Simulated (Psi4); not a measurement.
# BCl3 (boron trichloride) at MP2/def2-TZVP (density fitting, density fitting for correlation, sweep point 7)

What is the vertical singlet–triplet gap of BCl3 (boron trichloride) at MP2/def2-TZVP (density fitting, density fitting for correlation, sweep point 7)? Input form: a Python script.

The results are computed with Psi4 1.11.

4 further runs of the same task are left out: 4 set aside as unsound or not needed.

### Step 1. The structure to begin with

BCl3: 4 atoms, total charge 0, spin state singlet. SMILES: `ClB(Cl)Cl`. The coordinates come from a PBE0-D4/def2-TZVP relaxation.

Bond lengths: Cl1–B2 1.737 Å, B2–Cl3 1.737 Å, B2–Cl4 1.737 Å. Angles: Cl1–B2–Cl3 120.0°, Cl1–B2–Cl4 120.0°, Cl3–B2–Cl4 120.0°.

### Step 2. A single-point energy at MP2/def2-TZVP (density fitting, density fitting for correlation, sweep point 7)

Input file job.py:

```python
import psi4

psi4.set_memory('1600 MB')
psi4.set_num_threads(1)
psi4.set_output_file('run.log', False)

mol = psi4.geometry("""
0 1
Cl    -0.48739816     0.97593016     3.09601390
B      0.00000000     0.00000000    -0.00001890
Cl     1.78014091    -2.68919366    -0.61227126
Cl    -1.29276164     1.71324460    -2.48370484
units au
symmetry c1
""")

psi4.set_options({
    'basis': 'def2-TZVP',
    'puream': True,
    'scf_type': 'df',
    'num_frozen_docc': 16,
    'd_convergence': 1e-10,
    'e_convergence': 1e-10,
})

e_tot, wfn = psi4.energy('mp2', return_wfn=True)
print(f'total energy {e_tot:.8f} hartree = {e_tot * 27.211386:.5f} eV')
for k, v in sorted(psi4.core.scalar_variables().items()):
    print(f'{k:45s} {v:18.10f}')
```

Command:

```
python job.py
```

run.log:

```text
[...]
  Running in c1 symmetry.
[...]
  Nuclear repulsion =  230.173161837595160
[...]
  Multiplicity = 1
[...]
  Nalpha       = 28
  Nbeta        = 28
[...]
    Number of basis functions: 142
[...]
   @DF-RHF iter   1: -1403.31878975999416   -1.66325e-01   2.10415e-03 DIIS/ADIIS
[...]
   @DF-RHF iter  12: -1403.35233943851131    1.59162e-12   7.41861e-11 DIIS
[...]
    Orbital Energies [Eh]
    ---------------------
    Doubly Occupied:
       1A   -104.856826     2A   -104.856823     3A   -104.856822
       4A    -10.586981     5A    -10.586978     6A    -10.586965
       7A     -8.053710     8A     -8.053706     9A     -8.053705
      10A     -8.052584    11A     -8.052580    12A     -8.052579
      13A     -8.052392    14A     -8.052388    15A     -8.052385
      16A     -7.768920    17A     -1.181327    18A     -1.119781
      19A     -1.119776    20A     -0.706057    21A     -0.612104
      22A     -0.612102    23A     -0.556436    24A     -0.492749
      25A     -0.492747    26A     -0.483302    27A     -0.483299
      28A     -0.457256
[...]
  @DF-RHF Final Energy: -1403.35233943851131
   => Energetics <=
    Nuclear Repulsion Energy =            230.1731618375951598
    One-Electron Energy =               -2397.2644407155289628
    Two-Electron Energy =                 763.7389394394224382
    Total Energy =                      -1403.3523394385113079
[...]
 Multipole Moments:
 ------------------------------------------------------------------------------------
     Multipole            Electronic (a.u.)      Nuclear  (a.u.)        Total (a.u.)
 ------------------------------------------------------------------------------------
 L = 1.  Multiply by 2.5417464519 to convert [e a0] to [Debye]
 Dipole X            :         -0.0000184           -0.0000020           -0.0000204
 Dipole Y            :          0.0000348           -0.0000020            0.0000328
 Dipole Z            :         -0.0000570            0.0000100           -0.0000470
 Magnitude           :                                                    0.0000608
[...]
```

Standard output:

```text
total energy -1404.00315470 hartree = -38204.87179 eV
CURRENT CORRELATION ENERGY                         -0.6508152592
CURRENT ENERGY                                  -1404.0031546977
CURRENT REFERENCE ENERGY                        -1403.3523394385
CUSTOM SCS-MP2 CORRELATION ENERGY                  -0.6343529484
CUSTOM SCS-MP2 TOTAL ENERGY                     -1403.9866923869
DD SOLVATION ENERGY                                 0.0000000000
HF KINETIC ENERGY                                1403.4291225427
HF POTENTIAL ENERGY                             -2806.7814619812
HF TOTAL ENERGY                                 -1403.3523394385
HF VIRIAL RATIO                                     1.9999452889
MP2 CORRELATION ENERGY                             -0.6508152592
MP2 DOUBLES ENERGY                                 -0.6508152592
MP2 OPPOSITE-SPIN CORRELATION ENERGY               -0.4816321484
MP2 SAME-SPIN CORRELATION ENERGY                   -0.1691831108
MP2 SINGLES ENERGY                                 -0.0000000000
MP2 TOTAL ENERGY                                -1404.0031546977
NUCLEAR REPULSION ENERGY                          230.1731618376
ONE-ELECTRON ENERGY                             -2397.2644407155
PCM POLARIZATION ENERGY                             0.0000000000
PE ENERGY                                           0.0000000000
SCF ITERATION ENERGY                            -1403.3523394385
SCF ITERATIONS                                     12.0000000000
SCF TOTAL ENERGY                                -1403.3523394385
SCS-MP2 CORRELATION ENERGY                         -0.6343529484
SCS-MP2 TOTAL ENERGY                            -1403.9866923869
TWO-ELECTRON ENERGY                               763.7389394394
```

Wall time 4.5 s (1 thread of Intel Xeon at 2.70GHz, shared host); peak memory 0.28 GiB.

### Step 3. The triplet

Input file bcl3.py:

```python
import psi4

psi4.set_memory(1600000000)
psi4.set_num_threads(1)
psi4.core.set_output_file('output.dat', False)

geom = psi4.geometry("""
0 3
Cl    -0.48739816     0.97593016     3.09601390
B      0.00000000     0.00000000    -0.00001890
Cl     1.78014091    -2.68919366    -0.61227126
Cl    -1.29276164     1.71324460    -2.48370484
units au
symmetry c1
""")

psi4.set_options({
    'reference': 'uhf',
    'puream': True,
    'scf_type': 'df',
    'num_frozen_docc': 16,
    'd_convergence': 1e-10,
    'e_convergence': 1e-10,
    'maxiter': 100,
})

E, wfn = psi4.energy("mp2/def2-TZVP", return_wfn=True)
print(f'total energy {E:.8f} hartree = {E * 27.211386:.5f} eV')
```

Command:

```
python bcl3.py
```

output.dat:

```text
[...]
  Running in c1 symmetry.
[...]
  Nuclear repulsion =  230.173161837595160
[...]
  Multiplicity = 3
[...]
  Nalpha       = 29
  Nbeta        = 27
[...]
    Number of basis functions: 142
[...]
   @DF-UHF iter   1: -1403.07850893425575    7.39562e-02   1.68548e-03 ADIIS/DIIS
[...]
   @DF-UHF iter  19: -1403.10975483030938   -1.59162e-12   4.55131e-11 DIIS
[...]
   @S^2 Observed:                2.045771492E+00
[...]
    Orbital Energies [Eh]
    ---------------------
    Alpha Occupied:
       1A   -104.886749     2A   -104.886749     3A   -104.886736
       4A    -10.613690     5A    -10.613685     6A    -10.613671
       7A     -8.088408     8A     -8.088405     9A     -8.088393
      10A     -8.078939    11A     -8.078936    12A     -8.078925
      13A     -8.077229    14A     -8.077227    15A     -8.077216
      16A     -7.662527    17A     -1.199830    18A     -1.144488
      19A     -1.144478    20A     -0.726649    21A     -0.620965
      22A     -0.620964    23A     -0.591110    24A     -0.526006
      25A     -0.526004    26A     -0.513982    27A     -0.513974
      28A     -0.508035    29A     -0.233818
    Alpha Virtual:
[...]
  @DF-UHF Final Energy: -1403.10975483030938
   => Energetics <=
    Nuclear Repulsion Energy =            230.1731618375951598
    One-Electron Energy =               -2396.5233737288299380
    Two-Electron Energy =                 763.2404570609253369
    Total Energy =                      -1403.1097548303093845
  UHF NO Occupations:
  HONO-2 :   27  A 1.9936933
  HONO-1 :   28  A 1.0000000
[...]
 Multipole Moments:
 ------------------------------------------------------------------------------------
     Multipole            Electronic (a.u.)      Nuclear  (a.u.)        Total (a.u.)
 ------------------------------------------------------------------------------------
 L = 1.  Multiply by 2.5417464519 to convert [e a0] to [Debye]
 Dipole X            :          0.0000042           -0.0000020            0.0000022
 Dipole Y            :         -0.0000218           -0.0000020           -0.0000238
 Dipole Z            :         -0.0001223            0.0000100           -0.0001123
 Magnitude           :                                                    0.0001148
[...]
```

On the terminal:

```text
total energy -1403.77334275 hartree = -38198.61829 eV
```

Run time: 6.6 s. Hardware: 1 thread of Intel Xeon at 2.70GHz, shared host; peak memory 0.28 GiB.

### Step 4. Outcome

At MP2/def2-TZVP (density fitting, density fitting for correlation, sweep point 7), 16 core orbitals frozen:

| quantity | value |
| --- | --- |
| singlet: total energy | -1404.00315 Eh |
| singlet: HOMO energy (Hartree–Fock orbitals) | -12.44 eV |
| singlet: LUMO energy (Hartree–Fock orbitals) | 2.19 eV |
| singlet: HOMO–LUMO gap (Hartree–Fock orbitals) | 14.63 eV |
| singlet: correlation energy (16 core orbitals frozen) | -650.8 mEh |
| triplet: total energy | -1403.77334 Eh |
| triplet: HOMO energy (Hartree–Fock orbitals) (highest over α and β) | -6.36 eV |
| triplet: LUMO energy (Hartree–Fock orbitals) (lowest over α and β) | -4.83 eV |
| triplet: correlation energy (16 core orbitals frozen) | -663.6 mEh |
| triplet: ⟨S²⟩ of the reference determinant | 2.046 |
| vertical energy of the triplet above the singlet | 6.254 eV |

At this shape the triplet lies 6.25 eV (603 kJ/mol) above the singlet.
